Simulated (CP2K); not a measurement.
**PBE0/TZV2P-MOLOPT-PBE0-GTH (core potential) run of GeSiH4F2 (SMILES F[SiH](F)[GeH3])**

What is the energy change on altering one bond length of GeSiH4F2 at PBE0/TZV2P-MOLOPT-PBE0-GTH (core potential)? 

Program for the calculation: CP2K 2026.2.

### 1 The system as given

GeSiH4F2 has 8 atoms, charge 0, and is taken as a singlet. SMILES: `F[SiH](F)[GeH3]`. The coordinates come from a PBE0-D4/def2-TZVP relaxation.

Bond lengths: F1–Si2 1.592 Å, Si2–F3 1.592 Å, Si2–Ge4 2.377 Å, Si2–H5 1.481 Å, Ge4–H6 1.536 Å, Ge4–H7 1.534 Å, Ge4–H8 1.536 Å. Some angles: F1–Si2–F3 107.0°, F1–Si2–Ge4 109.5°, F3–Si2–Ge4 109.5°, F1–Si2–H5 107.4°, F3–Si2–H5 107.4°, Ge4–Si2–H5 115.8°, Si2–Ge4–H6 109.5°, Si2–Ge4–H7 110.3°, Si2–Ge4–H8 109.5°, H6–Ge4–H7 109.3°.

### 2 The energy at PBE0/TZV2P-MOLOPT-PBE0-GTH (core potential)

Input file calc.inp:

```
&GLOBAL
  PROJECT_NAME calc
  RUN_TYPE ENERGY
  PRINT_LEVEL MEDIUM
&END GLOBAL
&FORCE_EVAL
  METHOD QUICKSTEP
  &DFT
    BASIS_SET_FILE_NAME BASIS_MOLOPT_UZH
    BASIS_SET_FILE_NAME BASIS_ADMM_UZH
    POTENTIAL_FILE_NAME POTENTIAL_UZH
    &QS
      METHOD GPW
      EPS_DEFAULT 1.0E-10
    &END QS
    ! plane-wave cutoff in Ry
    &MGRID
      CUTOFF 400
      REL_CUTOFF 50
      NGRIDS 4
    &END MGRID
    ! cluster boundary conditions
    &POISSON
      PERIODIC NONE
      POISSON_SOLVER MULTIPOLE
    &END POISSON
    ! SCF settings
    &SCF
      SCF_GUESS ATOMIC
      EPS_SCF 1.0E-06
      MAX_SCF 150
      ADDED_MOS 3
      &DIAGONALIZATION
        ALGORITHM STANDARD
      &END DIAGONALIZATION
      &MIXING
        METHOD DIRECT_P_MIXING
        ALPHA 0.4
      &END MIXING
    &END SCF
    &XC
      &XC_FUNCTIONAL
        &PBE
          SCALE_X 0.75
          SCALE_C 1.0
        &END PBE
      &END XC_FUNCTIONAL
      &HF
        FRACTION 0.25
        &SCREENING
          EPS_SCHWARZ 1.0E-09
        &END SCREENING
        &MEMORY
          MAX_MEMORY 1050
        &END MEMORY
      &END HF
    &END XC
    &AUXILIARY_DENSITY_MATRIX_METHOD
      ADMM_TYPE ADMMS
      EXCH_CORRECTION_FUNC PBEX
    &END AUXILIARY_DENSITY_MATRIX_METHOD
    ! extra output
    &PRINT
      &MOMENTS
        PERIODIC F
        REFERENCE COM
        MAX_MOMENT 1
      &END MOMENTS
      &MO ON
        ENERGIES T
        OCCUPATION_NUMBERS T
        NDIGITS 6
        &EACH
          QS_SCF 0
        &END EACH
        ADD_LAST NUMERIC
      &END MO
      &HIRSHFELD OFF
      &END HIRSHFELD
    &END PRINT
  &END DFT
  &SUBSYS
    ! vacuum box
    &CELL
      ABC 11 9.8 9.4
      PERIODIC NONE
    &END CELL
    &COORD
      UNIT bohr
      F      2.4600455    -2.6807655     2.2627581
      Si     2.1540988    -0.2392393     0.5308241
      F      3.7475159    -0.7301902    -1.9741969
      Ge    -2.1760196     0.3106710    -0.5315800
      H      3.3570985     1.8976630     1.8800885
      H     -3.7227605     0.7362373     1.8874585
      H     -3.1790863    -2.0344791    -1.9108911
      H     -2.4670375     2.6321995    -2.2495300
    &END COORD
    &TOPOLOGY
      &CENTER_COORDINATES
      &END CENTER_COORDINATES
    &END TOPOLOGY
    &KIND F
      BASIS_SET ORB TZV2P-MOLOPT-PBE0-GTH-q7
      BASIS_SET AUX_FIT admm-tzp-q7
      POTENTIAL GTH-PBE0-q7
    &END KIND
    &KIND Si
      BASIS_SET ORB TZV2P-MOLOPT-PBE0-GTH-q4
      BASIS_SET AUX_FIT admm-tzp-q4
      POTENTIAL GTH-PBE0-q4
    &END KIND
    &KIND Ge
      BASIS_SET ORB TZV2P-MOLOPT-PBE0-GTH-q4
      BASIS_SET AUX_FIT admm-tzp-q4
      POTENTIAL GTH-PBE0-q4
    &END KIND
    &KIND H
      BASIS_SET ORB TZV2P-MOLOPT-PBE0-GTH-q1
      BASIS_SET AUX_FIT admm-tzp-q1
      POTENTIAL GTH-PBE0-q1
    &END KIND
  &END SUBSYS
&END FORCE_EVAL
```

Launch:

```
$ OMP_NUM_THREADS=1 cp2k.psmp -i calc.inp > calc.out 2>&1
```

What it wrote:

```text
CP2K| version string:                                       CP2K version 2026.2
[...]
 GLOBAL| Method name                                                        CP2K
[...]
 GLOBAL| Run type                                                         ENERGY
[...]
 DFT| Spin restricted Kohn-Sham (RKS) calculation                            RKS
 DFT| Multiplicity                                                             1
[...]
 DFT| Charge                                                                   0
[...]
 FUNCTIONAL| PBE:
 QS| Method:                                                                 GPW
[...]
 QS| Density cutoff [a.u.]:                                                200.0
[...]
 QS| Relative density cutoff [a.u.]:                                        25.0
[...]
                             - Atoms:                                          8
[...]
                             - Spherical basis functions:                    172
[...]
 Number of electrons:                                                         26
[...]
     1 P_Mix/Diag. 0.40E+00    7.7     2.52288466       -56.6813830484 -5.67E+01
[...]
    15 DIIS/Diag.  0.43E-05    4.3     0.00000083       -58.7101427173 -1.76E-12
  *** SCF run converged in    15 steps ***
[...]
  Overlap energy of the core charge distribution:               0.00000145384282
  Self energy of the core charge distribution:               -155.41083933128238
  Core Hamiltonian energy:                                     42.53852772920151
  Hartree energy:                                              67.26321516229419
  Exchange-correlation energy:                                -10.07233898545577
  Hartree-Fock Exchange energy:                                -3.02870874594247
  Total energy:                                               -58.71014271734207
[...]
                     Mulliken Population Analysis
 #  Atom  Element  Kind  Atomic population                           Net charge
       1     F        1          7.362420                             -0.362420
       2     Si       2          3.136917                              0.863083
       3     F        1          7.362636                             -0.362636
       4     Ge       3          4.050993                             -0.050993
       5     H        4          1.054809                             -0.054809
       6     H        4          1.010150                             -0.010150
       7     H        4          1.011990                             -0.011990
       8     H        4          1.010084                             -0.010084
 # Total charge                             26.000000                 -0.000000
[...]
  Dipole moment [Debye]
    X= -0.1134735E+01 Y=  0.1213000E+01 Z=  0.2115739E+00  Total=      1.6744419
 ENERGY| Total FORCE_EVAL ( QS ) energy [hartree]            -58.710142717342073
[...]
```

Wall time 71 s (1 thread of Intel Xeon at 2.70GHz, shared host); peak memory 1 GiB.

### 3 The distorted shape

Input file molecule.xyz:

```xyz
8

F      1.175344    -1.379637     1.396202
Si     1.013444    -0.087637     0.479702
F      1.983100    -0.386400    -1.044700
Ge    -1.277956     0.203363    -0.082498
H      1.650044     1.043163     1.193702
H     -2.096456     0.428563     1.197602
H     -1.808756    -1.037637    -0.812398
H     -1.431956     1.431863    -0.991598
```

Input file job.inp:

```
&FORCE_EVAL
    METHOD QS
    &DFT
        BASIS_SET_FILE_NAME BASIS_MOLOPT_UZH
        BASIS_SET_FILE_NAME BASIS_ADMM_UZH
        POTENTIAL_FILE_NAME POTENTIAL_UZH
        ! Quickstep
        &QS
            METHOD GPW
            EPS_DEFAULT 1.0E-10
        &END QS
        ! plane-wave cutoff in Ry
        &MGRID
            CUTOFF 400
            REL_CUTOFF 50
            NGRIDS 4
        &END MGRID
        ! isolated system
        &POISSON
            PERIODIC NONE
            POISSON_SOLVER MULTIPOLE
        &END POISSON
        &SCF
            SCF_GUESS ATOMIC
            EPS_SCF 1.0E-06
            MAX_SCF 80
            ADDED_MOS 5
            &DIAGONALIZATION
                ALGORITHM STANDARD
            &END DIAGONALIZATION
            &MIXING
                METHOD DIRECT_P_MIXING
                ALPHA 0.4
            &END MIXING
        &END SCF
        &XC
            &XC_FUNCTIONAL
                &PBE
                    SCALE_X 0.75
                    SCALE_C 1.0
                &END PBE
            &END XC_FUNCTIONAL
            &HF
                FRACTION 0.25
                &SCREENING
                    EPS_SCHWARZ 1.0E-09
                &END SCREENING
                &MEMORY
                    MAX_MEMORY 1050
                &END MEMORY
            &END HF
        &END XC
        &AUXILIARY_DENSITY_MATRIX_METHOD
            ADMM_TYPE ADMMS
            EXCH_CORRECTION_FUNC PBEX
        &END AUXILIARY_DENSITY_MATRIX_METHOD
        ! extra output
        &PRINT
            &MOMENTS
                PERIODIC F
                REFERENCE COM
                MAX_MOMENT 1
            &END MOMENTS
            &MO ON
                ENERGIES T
                OCCUPATION_NUMBERS T
                NDIGITS 6
                &EACH
                    QS_SCF 0
                &END EACH
                ADD_LAST NUMERIC
            &END MO
            &HIRSHFELD OFF
            &END HIRSHFELD
        &END PRINT
    &END DFT
    &SUBSYS
        &CELL
            ABC 11.1 9.8 9.4
            PERIODIC NONE
        &END CELL
        &TOPOLOGY
            COORD_FILE_NAME molecule.xyz
            COORD_FILE_FORMAT XYZ
            &CENTER_COORDINATES
            &END CENTER_COORDINATES
        &END TOPOLOGY
        &KIND F
            BASIS_SET ORB TZV2P-MOLOPT-PBE0-GTH-q7
            BASIS_SET AUX_FIT admm-tzp-q7
            POTENTIAL GTH-PBE0-q7
        &END KIND
        &KIND Si
            BASIS_SET ORB TZV2P-MOLOPT-PBE0-GTH-q4
            BASIS_SET AUX_FIT admm-tzp-q4
            POTENTIAL GTH-PBE0-q4
        &END KIND
        &KIND Ge
            BASIS_SET ORB TZV2P-MOLOPT-PBE0-GTH-q4
            BASIS_SET AUX_FIT admm-tzp-q4
            POTENTIAL GTH-PBE0-q4
        &END KIND
        &KIND H
            BASIS_SET ORB TZV2P-MOLOPT-PBE0-GTH-q1
            BASIS_SET AUX_FIT admm-tzp-q1
            POTENTIAL GTH-PBE0-q1
        &END KIND
    &END SUBSYS
&END FORCE_EVAL

&GLOBAL
    PROJECT_NAME job
    RUN_TYPE ENERGY
    PRINT_LEVEL MEDIUM
&END GLOBAL
```

Launch:

```
$ OMP_NUM_THREADS=1 cp2k.psmp job.inp > job.out
```

What it wrote (excerpt; [...] marks lines left out):

```text
CP2K| version string:                                       CP2K version 2026.2
[...]
 GLOBAL| Method name                                                        CP2K
[...]
 GLOBAL| Run type                                                         ENERGY
[...]
 DFT| Spin restricted Kohn-Sham (RKS) calculation                            RKS
 DFT| Multiplicity                                                             1
[...]
 DFT| Charge                                                                   0
[...]
 FUNCTIONAL| PBE:
 QS| Method:                                                                 GPW
[...]
 QS| Density cutoff [a.u.]:                                                200.0
[...]
 QS| Relative density cutoff [a.u.]:                                        25.0
[...]
                             - Atoms:                                          8
[...]
                             - Spherical basis functions:                    172
[...]
 Number of electrons:                                                         26
[...]
     1 P_Mix/Diag. 0.40E+00    5.7     2.39512243       -56.7013967940 -5.67E+01
[...]
    15 DIIS/Diag.  0.19E-05    4.0     0.00000046       -58.6861039031 -5.68E-11
  *** SCF run converged in    15 steps ***
[...]
  Overlap energy of the core charge distribution:               0.00000144402005
  Self energy of the core charge distribution:               -155.41083933128238
  Core Hamiltonian energy:                                     42.25640575850466
  Hartree energy:                                              67.49007197932445
  Exchange-correlation energy:                                -10.01550751214739
  Hartree-Fock Exchange energy:                                -3.00623624151054
  Total energy:                                               -58.68610390309114
[...]
                     Mulliken Population Analysis
 #  Atom  Element  Kind  Atomic population                           Net charge
       1     F        1          7.346254                             -0.346254
       2     Si       2          3.090972                              0.909028
       3     F        1          7.482138                             -0.482138
[...]
  Dipole moment [Debye]
    X= -0.2033598E+01 Y=  0.1459418E+01 Z=  0.1122773E+01  Total=      2.7433631
 ENERGY| Total FORCE_EVAL ( QS ) energy [hartree]            -58.686103903091137
[...]
```

Run time: 67 s. Hardware: 1 thread of Intel Xeon at 2.70GHz, shared host; peak memory 1 GiB.

### 4 What came out

At PBE0/TZV2P-MOLOPT-PBE0-GTH (core potential):

```
                                                          quantity         value
                                         first shape: total energy  -58.71014 Eh
                                        first shape: dipole moment        1.67 D
                                          first shape: HOMO energy      -8.52 eV
                                          first shape: LUMO energy      -0.25 eV
                                        first shape: HOMO–LUMO gap       8.27 eV
                                     distorted shape: total energy  -58.68610 Eh
                                    distorted shape: dipole moment        2.74 D
                                      distorted shape: HOMO energy      -8.83 eV
                                      distorted shape: LUMO energy      -0.82 eV
                                    distorted shape: HOMO–LUMO gap       8.01 eV
energy change with the Si2–F3 bond stretched from 1.592 to 1.831 Å      0.654 eV
```

**Reading.** With the Si2–F3 bond stretched from 1.592 to 1.831 Å the energy rises by 0.65 eV (63.1 kJ/mol).
